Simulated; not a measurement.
# CaPb3: the cost of one run

Program: an electronic-structure code. Level of theory: DFT PBEsol, scalar-relativistic, plane waves, PAW. These are calculated values, not measurements.

1 further run of the same task is left out (set aside as unsound or not needed).

## (1) The system as given

The structure is cubic, space group Pm-3m (No. 221). The conventional cell has a = 4.891 Å, b = 4.891 Å, c = 4.891 Å, α = 90.00°, β = 90.00°, γ = 90.00°. Ca (site symmetry m-3m) is surrounded by 12 Pb at 3.46 Å. Pb (site symmetry 4/mmm) is surrounded by 4 Ca at 3.46 Å and 8 Pb at 3.46 Å.

As a file:

```xyz
4
Lattice="4.8910 0.0000 0.0000 0.0000 4.8910 0.0000 0.0000 0.0000 4.8910" Properties=species:S:1:pos:R:3 pbc="T T T"
Ca    0.0000    0.0000    0.0000
Pb    0.0000    2.4455    2.4455
Pb    2.4455    0.0000    2.4455
Pb    2.4455    2.4455    0.0000
```

The structure comes from the Crystallography Open Database.

## (2) A random distortion, cell strained

Against the listed cell: strain xx, yy, zz, yz, xz, xy = +6.4, +4.9, +2.6, +0.0, -0.7, -1.4 %; atoms moved by 0.10 Å root mean square, at most 0.12 Å.

File input.yaml:

```yaml
crystal:
  lattice:
    - [5.20201869, -0.06612632, -0.03585103]
    - [-0.06612632, 5.1287026, 0.00215204]
    - [-0.03585103, 0.00215204, 5.01860619]
  atoms:
    - { symbol: Ca, position: [0.0104375383, 0.0067470865, -0.0171335105] }
    - { symbol: Pb, position: [-0.0253976692, 0.4977019015, 0.5003680229] }
    - { symbol: Pb, position: [0.5127806175, -0.0035432427, 0.519599264] }
    - { symbol: Pb, position: [0.502181558, 0.4990922102, -0.0028358209] }
basis:
  ecutwfc: 420
kpoints:
  mp_grid: { grid: [8, 8, 8] }
hamiltonian:
  xc: pbesol
scf:
  occupations: { method: gaussian, width: 0.1 }
output:
  forces: true
  stress: true
  eigenvalues: true
  populations: true
```

On the command line:

```sh
dft run input.yaml --threads 1 --pin off --max-ram 1331MiB --backend cpu --events-out ev --progress --plain --runs-dir out
```

What time and memory should one allow on 1 thread of an x86-64 CPU, shared host?

About 72 s, with a peak of 1 GiB.
